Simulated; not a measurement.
# CdBr: one candidate structure, part 2 of 4

Aim: relax CdBr from this start, nickel arsenide type (P6_3/mmc, No. 194), and see where it ends.

DFT PBE, scalar-relativistic, plane waves, PAW. The steps go on from the part before.

**4. Relaxing cell and atoms (candidate A)**

File input.yaml:

```yaml
crystal:
  lattice:
    - [4.1945446423, 0.0, 0.0]
    - [-2.0972723211, 3.6325822175, 0.0]
    - [0.0, 0.0, 7.891641324]
  atoms:
    - { symbol: Cd, position: [0.0, 0.0, 0.0] }
    - { symbol: Cd, position: [0.0, 0.0, 0.5] }
    - { symbol: Br, position: [0.3333333333, 0.6666666667, 0.25] }
    - { symbol: Br, position: [0.6666666667, 0.3333333333, 0.75] }
basis:
  ecutwfc: 420
kpoints:
  mp_grid: { grid: [12, 12, 6] }
hamiltonian:
  xc: pbe
scf:
  occupations: { method: gaussian, width: 0.1 }
output:
  forces: true
  stress: true
  eigenvalues: true
relax:
  adjacent_minimum: "off"
  f_tol: 0.01
  max_steps: 80
  cell: { stress_tol: 0.05 }
```

Launch:

```sh
> dft run input.yaml --threads 1 --pin off --max-ram 2560MiB --backend cpu --events-out ev --progress --plain --runs-dir out
```

The program printed:

```text
Warning: RAYON_NUM_THREADS=1 ignored (pool sized by the plan → 1); use --threads N
Engine: dft, x86_64-unknown-linux-gnu
Pseudopotentials: kind: paw
Pseudopotential: Cd, paw, valence charge 20, recommended cutoff 420 eV (normal), Cd.paw
Pseudopotential: Br, paw, valence charge 7, recommended cutoff 420 eV (normal), Br.paw
Functional definition: PBE
  parameter kappa = 0.804
  parameter beta = 0.06672455060314922
  exchange = pbe_x(kappa = kappa, mu = beta*pi^2/3)
  correlation = pbe_c(beta = beta)
Crystal: 4 atoms, lattice volume = 120.245 Å³
Basis set: ecut = 420 eV, 2301 PW (Γ), exchange–correlation on 60×60×108 points (8 copies of the dense FFT grid, shifted against one another)
Bands: 33, of which v1, the nominal top of the filled ones, is band 27 counted from 1 (26 counted from 0)
Symmetry: 24 space group operations
Space group: P63/mmc (ITA 194), of the structure as read, at distance tolerance 4.9e-5 Å
k-points: 76 of 864
Non-local potential: Cd, projectors of the file, l = 0: 3, l = 1: 2, l = 2: 2, l = 3: 1
Non-local potential: Br, projectors of the file, l = 0: 2, l = 1: 2, l = 2: 2
PAW form: soft (Blöchl's): semilocal exchange-correlation on the pseudo side does not see the compensation charge
PAW one-centre angular grid: Cd, 590 points (default); XC on 64 Gauss nodes
PAW one-centre angular grid: Br, 110 points (default); XC on 64 Gauss nodes
Initial density: superposition of atomic densities (neutral atoms: chi_scale 0, normalization atom), corrected by the library's trained network
Initial wavefunctions: pseudopotential atomic-orbital guess
Functional: x = pbe(κ = 0.804, μ = 0.2195149727645171), c = pbe(β = 0.06672455060314922)
SCF iter   1: F=—  HF=-22076.426263 eV  |F-HF|=—  |Δ(HF+E_count)|=         —  Δρ=1.31e-3  dr2=2.71e-3  ethr=1.77e-3  ⟨swp⟩=6.7  Hψ=10375  notcnv=0  defer=6
preconditioner: auto → LDOS  [metal: Δε(μ)=0.028 eV  Ē_g=11.014 eV  σ=0.100 eV  W_gap=0.15  n_scr=34 (ndim 8)  ℏωp=20.9 eV  f_vac=0.056  D(μ)=2.20/eV (n_scr^D=10)  β→1.0]
SCF iter   2: F=—  HF=-22076.426972 eV  |F-HF|=—  |Δ(HF+E_count)|=   7.09e-4  Δρ=7.04e-4  dr2=4.03e-4  ethr=5.02e-6  ⟨swp⟩=3.8  Hψ=6646  notcnv=0  defer=9
SCF iter   3: F=—  HF=-22076.427037 eV  |F-HF|=—  |Δ(HF+E_count)|=   6.58e-5  Δρ=6.37e-4  dr2=3.70e-4  ethr=7.45e-7  ⟨swp⟩=2.0  Hψ=4483  notcnv=0  defer=9
SCF iter   4: F=—  HF=-22076.426900 eV  |F-HF|=—  |Δ(HF+E_count)|=   1.38e-4  Δρ=6.63e-5  dr2=4.46e-6  ethr=6.86e-7  ⟨swp⟩=2.0  Hψ=4275  notcnv=0  defer=9
SCF iter   5: F=—  HF=-22076.426908 eV  |F-HF|=—  |Δ(HF+E_count)|=   8.41e-6  Δρ=1.01e-5  dr2=1.13e-7  ethr=8.27e-9  ⟨swp⟩=2.1  Hψ=3805  notcnv=0  defer=9
SCF iter   6: F=-22076.426908 eV  HF=-22076.426908 eV  |F-HF|=2.38e-9  |Δ(HF+E_count)|=   1.40e-7  Δρ=1.72e-6  dr2=3.63e-9  ethr=1.85e-10  ⟨swp⟩=8.8  Hψ=11667  notcnv=0
SCF 1 converged in 6 iterations: F = -22076.426908 eV  dr2 = 3.63e-9
relax step   1: F+E_penalty+E_count = -22076.42690819 eV  Δ(F+E_penalty+E_count) = +0.000e0 eV  max|allowed force component| = 1.337e-17 eV/Å  Δτ_max = 0.0000 Å  P = -0.104 GPa  Ω = 120.245 Å³  (6 SCF iters, dr2 threshold 1.00e-7 eV, accepted)
Crystal: 4 atoms, lattice volume = 119.865 Å³
Basis set: ecut = 420 eV, 2289 PW (Γ), exchange–correlation on 60×60×108 points (8 copies of the dense FFT grid, shifted against one another)
Initial density: handed on by an earlier stage of this run
Initial wavefunctions: those handed on with the density
iter 1 solved again at ethr=1.68e-7 eV; its pass at ethr=3.10e-3 eV (dr2=9.05e-5 eV) is discarded
SCF iter   1: F=—  HF=-22076.427144 eV  |F-HF|=—  |Δ(HF+E_count)|=         —  Δρ=1.10e-4  dr2=3.90e-5  ethr=1.68e-7  ⟨swp⟩=2.9  Hψ=11738  notcnv=0
preconditioner: auto → LDOS  [metal: Δε(μ)=0.036 eV  Ē_g=11.040 eV  σ=0.100 eV  W_gap=0.20  n_scr=34 (ndim 8)  ℏωp=20.9 eV  f_vac=0.054  D(μ)=2.16/eV (n_scr^D=10)  β→1.0]
SCF iter   2: F=—  HF=-22076.427135 eV  |F-HF|=—  |Δ(HF+E_count)|=   8.19e-6  Δρ=7.68e-5  dr2=5.23e-6  ethr=7.22e-8  ⟨swp⟩=2.0  Hψ=3810  notcnv=0
SCF iter   3: F=—  HF=-22076.427136 eV  |F-HF|=—  |Δ(HF+E_count)|=   7.77e-7  Δρ=7.88e-5  dr2=5.68e-6  ethr=9.69e-9  ⟨swp⟩=2.1  Hψ=4575  notcnv=0
SCF iter   4: F=-22076.427134 eV  HF=-22076.427134 eV  |F-HF|=3.36e-8  |Δ(HF+E_count)|=   2.21e-6  Δρ=7.00e-6  dr2=3.08e-8  ethr=7.43e-11  ⟨swp⟩=4.9  Hψ=13111  notcnv=0
SCF 2 converged in 4 iterations: F = -22076.427134 eV  dr2 = 3.08e-8
relax step   2: F+E_penalty+E_count = -22076.42713391 eV  Δ(F+E_penalty+E_count) = -2.257e-4 eV  max|allowed force component| = 6.476e-17 eV/Å  Δτ_max = 0.0000 Å  P = -0.024 GPa  Ω = 119.865 Å³  energy of the carried Pulay correction = +7.130e-5 eV  (4 SCF iters, dr2 threshold 4.01e-8 eV, accepted)
Initial wavefunctions: pseudopotential atomic-orbital guess (no wavefunctions were taken with the density)
iter 1 solved again at ethr=1.00e-7 eV; its pass at ethr=3.10e-3 eV (dr2=5.40e-5 eV) is discarded
SCF iter   1: F=—  HF=-22076.427052 eV  |F-HF|=—  |Δ(HF+E_count)|=         —  Δρ=1.09e-5  dr2=4.16e-8  ethr=1.00e-7  ⟨swp⟩=4.1  Hψ=17994  notcnv=0
preconditioner: auto → LDOS  [metal: Δε(μ)=0.035 eV  Ē_g=11.038 eV  σ=0.100 eV  W_gap=0.19  n_scr=34 (ndim 8)  ℏωp=20.9 eV  f_vac=0.055  D(μ)=2.17/eV (n_scr^D=10)  β→1.0]
SCF iter   2: F=—  HF=-22076.427059 eV  |F-HF|=—  |Δ(HF+E_count)|=   6.82e-6  Δρ=2.86e-6  dr2=5.79e-9  ethr=7.70e-11  ⟨swp⟩=3.0  Hψ=5366  notcnv=0
SCF iter   3: F=—  HF=-22076.427059 eV  |F-HF|=—  |Δ(HF+E_count)|=   2.69e-9  Δρ=2.49e-6  dr2=5.78e-9  ethr=1.07e-11  ⟨swp⟩=2.2  Hψ=4607  notcnv=0
SCF iter   4: F=—  HF=-22076.427059 eV  |F-HF|=—  |Δ(HF+E_count)|=   2.15e-9  Δρ=4.15e-7  dr2=1.91e-10  ethr=1.07e-11  ⟨swp⟩=2.0  Hψ=4171  notcnv=0
SCF iter   5: F=-22076.427059 eV  HF=-22076.427059 eV  |F-HF|=7.28e-12  |Δ(HF+E_count)|=  3.64e-11  Δρ=3.59e-8  dr2=1.86e-12  ethr=1.00e-12  ⟨swp⟩=6.5  Hψ=11067  notcnv=0
SCF 3 converged in 5 iterations: F = -22076.427059 eV  dr2 = 1.86e-12
relax step   3: F+E_penalty+E_count = -22076.42705895 eV  Δ(F+E_penalty+E_count) = +7.497e-5 eV  max|allowed force component| = 6.476e-17 eV/Å  Δτ_max = 0.0000 Å  P = -0.024 GPa  Ω = 119.865 Å³  stress off target by 2.50e-2 GPa  SCF on the basis re-selected at this cell (its energy is not comparable with the rows above)  (5 SCF iters)
basis re-selected at this cell: Δ(F+E_penalty+E_count) = +7.497e-5 eV, ΔP = +0.000 GPa vs the last step (what re-selecting the basis moved, of the pressure what is left beyond the Pulay correction that the steps carried, after the strain that the cell walked since its last selection, with what the two solves' SCF thresholds leave and, on support functions, any second-order correction that the steps lacked; it is no measure of the basis error at this ecutwfc). This SCF's stress stands 2.50e-2 GPa from its target on what of the cell is left free (relax.cell.stress_tol is 5.00e-2 GPa) and its largest allowed force component is 6.48e-17 eV/Å (relax.f_tol is 1.00e-2 eV/Å): within both
SCF converged after 5 iterations
Free energy (F): -22076.427059 eV
Harris-Foulkes:  -22076.427059 eV  (|F-HF|=7.28e-12)
Internal energy: -22076.416225 eV  (E = F + TS)
E sigma→0 (E₀):  -22076.421642 eV
Entropy (-TS):   -0.010834 eV (-2.709 meV/atom)
Fermi energy:    7.095882 eV
--- Per-component energies (eV) ---
  E_band       = -1071.324378
  E_kinetic    = 1274.386071
  E_local      = -8329.852994  (includes V_loc(G=0)·N_el)
  E_nonlocal   = 207.259561
  E_hartree    = 3764.953179
  E_xc         = -878.844820
  E_vxc        = -645.592116  (∫ρ·V_xc dr)
  E_paw        = -12661.856806  (= ΣΔE_a)
  E_vpaw       = -1107.431206  (= ΣTr[D̂ρ^β])
  E_aug_tail   = 0.000028  (compensation charges beyond the density's cutoff)
  E_ewald      = -5452.460444
  E_smearing   = -0.010834  (= −TS)
  E_closure    = 0.000000  (closes the sum)
  Σ components = -22076.427059   (vs F -22076.427059, Δ=0.00e0)
--- Forces (eV/Å), atoms counted from 1 ---
  atom   1  Cd    -0.00000000    -0.00000000     0.00000000
  atom   2  Cd     0.00000000    -0.00000000     0.00000000
  atom   3  Br     0.00000000     0.00000000    -0.00000000
  atom   4  Br    -0.00000000    -0.00000000     0.00000000
  max |Σ_I F_I| component: 3.47e-18 eV/Å
--- Stress (GPa, compression-positive) ---
       -0.023500       0.000000      -0.000000
       -0.000000      -0.023500       0.000000
       -0.000000       0.000000      -0.025039
  P = ⅓ Tr σ = -0.0240 GPa (-0.240 kbar)
--- Band table (eV; the first three rows and the last of 76) ---
  k-point 0: bands = ["-95.4197", "-95.4197", "-56.4874", "-56.4874", "-56.4873", "-56.4873", "-56.4843", "-56.4837", "-8.7923", "-8.6281", "-1.4497", "-1.4497", "-1.4376", "-1.3494", "-1.3494", "-1.3244", "-1.3244", "-1.3196", "-1.2640", "-1.2640", "1.1339", "3.3918", "4.0049", "4.0049", "4.2649", "4.2649", "4.4534", "8.8695", "9.0096", "12.4629", "12.4629", "13.2794", "13.6000"]
  k-point 1: bands = ["-95.4197", "-95.4197", "-56.4874", "-56.4874", "-56.4873", "-56.4873", "-56.4842", "-56.4838", "-8.7817", "-8.6395", "-1.4421", "-1.4421", "-1.4286", "-1.3547", "-1.3547", "-1.3259", "-1.3216", "-1.3216", "-1.2699", "-1.2699", "1.2163", "2.9924", "4.0229", "4.0229", "4.2480", "4.2480", "4.9179", "8.1904", "9.6546", "12.4910", "12.4910", "12.7324", "13.3970"]
  k-point 2: bands = ["-95.4197", "-95.4197", "-56.4874", "-56.4874", "-56.4873", "-56.4873", "-56.4841", "-56.4839", "-8.7525", "-8.6705", "-1.4217", "-1.4217", "-1.4045", "-1.3705", "-1.3705", "-1.3446", "-1.3133", "-1.3133", "-1.2842", "-1.2842", "1.4614", "2.3887", "4.0716", "4.0716", "4.2016", "4.2016", "5.7154", "7.3974", "10.3629", "11.9043", "12.5859", "12.5859", "13.0520"]
  k-point 75: bands = ["-95.4196", "-95.4196", "-56.4876", "-56.4876", "-56.4876", "-56.4876", "-56.4840", "-56.4840", "-8.5026", "-8.5026", "-1.4772", "-1.4772", "-1.3210", "-1.3210", "-1.3079", "-1.3079", "-1.2949", "-1.2949", "-1.2378", "-1.2378", "2.1113", "2.1113", "2.5768", "2.5768", "3.8128", "3.8128", "7.3556", "7.3556", "9.3223", "9.3223", "12.2119", "12.2119", "12.3058"]
--- Relaxed structure (2 steps of the walk, 2 accepted, 1 SCFs on fresh bases) ---
  F+E_penalty+E_count = -22076.42705895 eV   max|allowed force component| = 6.476e-17 eV/Å   (the final SCF, on the basis selected at the relaxed cell)
  cell:  # Å, volume = 119.8654 Å³
    - [4.1903733485032575, -2.8838821611688236e-11, -1.6822274385604107e-19]
    - [-2.0951866742266536, 3.6289697711595026, 8.41113719270176e-20]
    - [-3.1649527428329356e-19, -6.1585993097322975e-34, 7.882384805009389]
  atoms:
    - { symbol: Cd, position: [-1.1166666563999122e-35, -1.4082961123680442e-35, 0.0] }
    - { symbol: Cd, position: [6.018531076210112e-36, -1.0769323212161684e-35, 0.5000000000000001] }
    - { symbol: Br, position: [0.3333333333333333, 0.6666666666666666, 0.25000000000000006] }
    - { symbol: Br, position: [0.6666666666666666, 0.33333333333333337, 0.7500000000000001] }
```

It took 21 s on 1 thread of Intel Xeon 6975P-C (Granite Rapids), shared host; peak memory 0.54 GiB.

Relaxation path:

| step | energy from step 1 (eV/cell) | largest force component (eV/Å) | pressure (GPa) | volume (Å³) |
| --- | --- | --- | --- | --- |
| 1 | 0.0000 | 0.0000 | -0.10 | 120.25 |
| 2 | -0.0002 | 0.0000 | -0.02 | 119.87 |
| 3 | -0.0002 | 0.0000 | -0.02 | 119.87 |

Step 1 is the start. Step 3 repeats the geometry before it on a plane-wave basis chosen anew for that cell, so its energy need not be comparable with the rows above.

|  | before | after | change |
| --- | --- | --- | --- |
| a (Å) | 4.195 | 4.190 | -0.1 % |
| b (Å) | 4.195 | 4.190 | -0.1 % |
| c (Å) | 7.892 | 7.882 | -0.1 % |
| volume (Å³/atom) | 30.06 | 29.97 | -0.3 % |
| shortest distance (Å) | 3.124 | 3.120 | -0.1 % |
| space group (0.01 Å) | P6_3/mmc | P6_3/mmc | same |

Forces and stress were held to the start's 24 operations: a distortion of lower symmetry was not tested.

**5. Reference for the rattle test (candidate A)**

File input.yaml:

```yaml
crystal:
  lattice:
    - [2.0951866742, -3.6289697712, 0.0]
    - [-6.2855600228, -3.6289697711, 0.0]
    - [0.0, 0.0, -7.882384805]
  atoms:
    - { symbol: Cd, position: [0.5, 0.5, 0.0] }
    - { symbol: Cd, position: [0.0, 0.0, 0.0] }
    - { symbol: Cd, position: [0.0, 1.0, 0.5] }
    - { symbol: Cd, position: [0.5, 0.5, 0.5] }
    - { symbol: Br, position: [0.5, 0.8333333333, 0.75] }
    - { symbol: Br, position: [1.0, 0.3333333333, 0.75] }
    - { symbol: Br, position: [1.0, 0.6666666667, 0.25] }
    - { symbol: Br, position: [0.5, 0.1666666667, 0.25] }
basis:
  ecutwfc: 420
kpoints:
  mp_grid: { grid: [6, 4, 4] }
hamiltonian:
  xc: pbe
scf:
  occupations: { method: gaussian, width: 0.1 }
output:
  forces: true
  stress: true
  eigenvalues: true
```

Launch:

```sh
> dft run input.yaml --threads 1 --pin off --max-ram 2560MiB --backend cpu --events-out ev --progress --plain --runs-dir out
```

The program printed, cut to the lines that bear on the results:

```text
[...]
SCF converged after 6 iterations
Free energy (F): -44152.850551 eV
[...]
E sigma→0 (E₀):  -44152.839012 eV
Entropy (-TS):   -0.023079 eV (-2.885 meV/atom)
Fermi energy:    7.070951 eV
[...]
--- Forces (eV/Å), atoms counted from 1 ---
  atom   1  Cd     0.00000000     0.00000000     0.00000000
  atom   2  Cd     0.00000000    -0.00000000     0.00000000
  atom   3  Cd     0.00000000    -0.00000000    -0.00000000
[...]
  atom   5  Br     0.03264000     0.01884471    -0.00000000
  atom   6  Br     0.03264000     0.01884471    -0.00000000
  atom   7  Br    -0.03264000    -0.01884471    -0.00000000
  atom   8  Br    -0.03264000    -0.01884471    -0.00000000
[...]
--- Stress (GPa, compression-positive) ---
       -0.025983      -0.017392       0.000000
       -0.017392      -0.005901       0.000000
        0.000000       0.000000       0.003265
  P = ⅓ Tr σ = -0.0095 GPa (-0.095 kbar)
--- Band table (eV; the first three rows and the last of 36) ---
[...]
```

Run time: 13 s. Hardware: 1 thread of Intel Xeon 6975P-C (Granite Rapids), shared host; peak memory 0.69 GiB.

The cell is 2 times the relaxed one, so that distortions of longer period can show.

(Part 2 of 4 ends here.)
